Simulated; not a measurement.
**MnS: further runs on the relaxed cell**

One table from this session's results is given with a row withheld; the runs are named, their logs left out.

The COD entry's cell or inner coordinates are ideal or old and differ from later refinements, so a difference from it is no clean test against experiment.

Method: DFT PBE, scalar-relativistic, plane waves, PAW.

1 further run of the same task is left out (set aside as unsound or not needed).

### The starting structure

It takes space group Fm-3m (No. 225, cubic). The conventional cell has a = 5.095 Å, b = 5.095 Å, c = 5.095 Å, α = 90.00°, β = 90.00°, γ = 90.00°. Around Mn (site symmetry m-3m) lie 6 S at 2.55 Å. S (site symmetry m-3m) has 6 Mn at 2.55 Å as nearest neighbours.

Structure file:

```xyz
2
Lattice="0.0000 2.5476 2.5476 2.5476 0.0000 2.5476 2.5476 2.5476 0.0000" Properties=species:S:1:pos:R:3 pbc="T T T"
Mn    0.0000    0.0000    0.0000
S     2.5476    2.5476    2.5476
```

This cell was relaxed beforehand with the same method: volume 16.53 Å³/atom, gap on the mesh none (metal), site moments up to 4.0 μB.

The first run:

Input file input.yaml:

```yaml
crystal:
  lattice:
    - [0.0, 2.5476020639, 2.5476020639]
    - [2.5476020639, 0.0, 2.5476020639]
    - [2.5476020639, 2.5476020639, 0.0]
  atoms:
    - { symbol: Mn, position: [0.0, 0.0, 0.0], spin: 4.42 }
    - { symbol: S, position: [0.5, 0.5, 0.5], spin: 0.14 }
basis:
  ecutwfc: 420
kpoints:
  mp_grid: { grid: [14, 14, 14] }
  band_path:
    path:
      - [[0.0, 0.0, 0.0], [0.5, 0.0, 0.5], [0.625, 0.25, 0.625]]
      - [[0.375, 0.375, 0.75], [0.0, 0.0, 0.0], [0.5, 0.5, 0.5], [0.5, 0.25, 0.75], [0.5, 0.0, 0.5]]
    npoints: 14
hamiltonian:
  xc: pbe
scf:
  occupations: { method: gaussian, width: 0.1 }
  n_extra_bands: 6
output:
  forces: true
  stress: true
  eigenvalues: true
  populations: true
  dos: { projected: true, de: 0.02, nscf_kmesh: { grid: [21, 21, 21] } }
  bader: true
  write_density: true
  write_potential: true
  elf: true
  volumetric_format: npy
magnetization:
  spin_polarized: true
checkpoint:
  read: start.run
  write: ck
  compress: false
  write_wavefunctions: false
  write_every: 100000
```

Command:

```
$ dft run input.yaml --threads 1 --pin off --max-ram 2560MiB --backend cpu --events-out ev --progress --plain --runs-dir out
```

Steps of the session up to this table: Electronic structure at the relaxed geometry; The cell as listed, for comparison; The cell scaled to 0.97 of its volume; The cell scaled to 1.03 of its volume; The cell scaled to 0.94 of its volume; Point at V/V0 = 1.06; Volume × 0.91; The cell scaled to 1.10 of its volume; The cell scaled to 0.88 of its volume.

One table of the session follows, with a row left open; its other results are not shown here.

```
volume (Å³/atom)  energy above the lowest point (meV/atom)  pressure (GPa)  largest moment (μB)
          14.550                                      52.7            8.26                 3.57
          15.047                                      30.5            6.20                 3.72
          15.543                                         ?               ?                    ?
          16.039                                       3.2            2.19                 3.95
          16.535                                       0.0           -0.03                 4.02
          17.031                                       2.8           -1.59                 4.10
          17.527                                       9.7           -2.81                 4.18
          18.188                                      24.5           -4.36                 4.27
```

Q: Estimate the row for volume (Å³/atom) = 15.543 from the others.

Worked estimate for «energy above the lowest point (meV/atom)». A straight line through the neighbours (15.047, 30.5) and (16.039, 3.2) gives 30.5 + (3.2 − 30.5) × (15.543 − 15.047) / (16.039 − 15.047) = 16.9; a parabola fitted to 4 rows on both sides gives 13.7.

The run gave: energy above the lowest point (meV/atom): 13.8; pressure (GPa): 4.35; largest moment (μB): 3.86. In «energy above the lowest point (meV/atom)» the line misses by +3.1 and the parabola by -0.1.

Limits of these values: With one magnetic atom in the cell only ferromagnetic order fits, and no U was applied, so an antiferromagnetic state was not tested. Without a U such compounds often come out metallic though many are antiferromagnetic insulators. Warnings in the runs' records: stability check not made.

Cost: 10 of the runs behind this (inputs of 2 atoms) took 4.1 to 35 s of wall time each (median 4.9 s), on one thread of Arm Neoverse V2 or Intel Xeon 6975P-C (Granite Rapids). For example: PBE single point (8 runs), 4.1 to 5.2 s each; PBE cell relaxation, 35 s. The times give a sense of scale, and aren't a controlled comparison. The hosts were shared with other jobs. The program was a development build.
